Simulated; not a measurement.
Working through a rigid scan of one bond length of AlH₅S₂Si, SMILES [SiH3][S][AlH][SH]

With the program, Python API.

`alh5s2si.xyz`
```text
9

Si    0.10930    0.72540   -1.43660
S     1.78760   -0.05060   -0.47620
Al    0.48760   -1.18130    1.00550
S    -0.09170   -0.14790    2.91690
H     0.49250    1.63080   -2.57250
H    -0.72070    1.57930   -0.48830
H    -0.74380   -0.31670   -1.97900
H     0.07770   -2.65260    0.68560
H    -1.31000    0.36730    2.32750
```

The cells in order, each with its output:

**Cell 1**
```python
import dft
import numpy as np
```

**Cell 2**
```python
mol = dft.Crystal.molecule_from_extxyz("alh5s2si.xyz")

symbols = [site.symbol for site in mol.cartesian_sites]
start = np.array([site.position_ang for site in mol.cartesian_sites])
axis = (start[8] - start[3]) / np.linalg.norm(start[8] - start[3])
moving = [8]
lengths, energies = [1.274, 1.332, 1.39, 1.448, 1.506, 1.564, 1.622, 1.709], []
for length in lengths:
    xyz = start.copy()
    xyz[moving] += (length - np.linalg.norm(start[8] - start[3])) * axis
    point = dft.Crystal.molecule()
    for symbol, place in zip(symbols, xyz):
        point = point.atom(symbol, place.tolist())
    base = point.calculation()
    base = base.basis(gaussian="cc-pVDZ")
    base = base.functional("hf")
    report = base.run(threads=1).report
    energies.append(report["free_energy_ev"])
    print(f"r = {length:6.3f} A  E = {energies[-1]:.5f} eV  <S^2> = {abs(report['mean_field']['state']['spin_squared']):.3f}")
```
Output:
```text
r =  1.274 A  E = -36161.53401 eV  <S^2> = 0.000
r =  1.332 A  E = -36161.61212 eV  <S^2> = 0.000
r =  1.390 A  E = -36161.58744 eV  <S^2> = 0.000
r =  1.448 A  E = -36161.48639 eV  <S^2> = 0.000
r =  1.506 A  E = -36161.32927 eV  <S^2> = 0.000
r =  1.564 A  E = -36161.13169 eV  <S^2> = 0.000
r =  1.622 A  E = -36160.90558 eV  <S^2> = 0.000
r =  1.709 A  E = -36160.53236 eV  <S^2> = 0.000
```

**Cell 3**
```python
# quartic fit about the minimum
fit = np.polynomial.Polynomial.fit(lengths, np.array(energies) - min(energies), 4).convert()
roots = [r.real for r in fit.deriv().roots() if abs(r.imag) < 1e-9 and fit.deriv(2)(r.real) > 0]
r_e = min(roots, key=lambda r: abs(r - lengths[int(np.argmin(energies))]))
print(f"minimum of the fit at {r_e:.4f} A, force constant {fit.deriv(2)(r_e):.2f} eV/A^2")
```
Output:
```text
minimum of the fit at 1.3452 A, force constant 28.34 eV/A^2
```

What to keep in mind:
- Total energies depend on the basis set; only differences at equal settings carry meaning.
- The rest of the molecule is held rigid at a force-field or estimated start geometry, and the basis set is modest; single-reference methods fail as a bond breaks.
- Hartree-Fock leaves correlation out, so bond, atomisation and ionisation energies come out well too low.
- The orbitals are restricted, so S² is zero by construction.
- Timing: 12 s on 1 thread of Arm Neoverse V2 (shared host), peak memory 0.26 GiB.
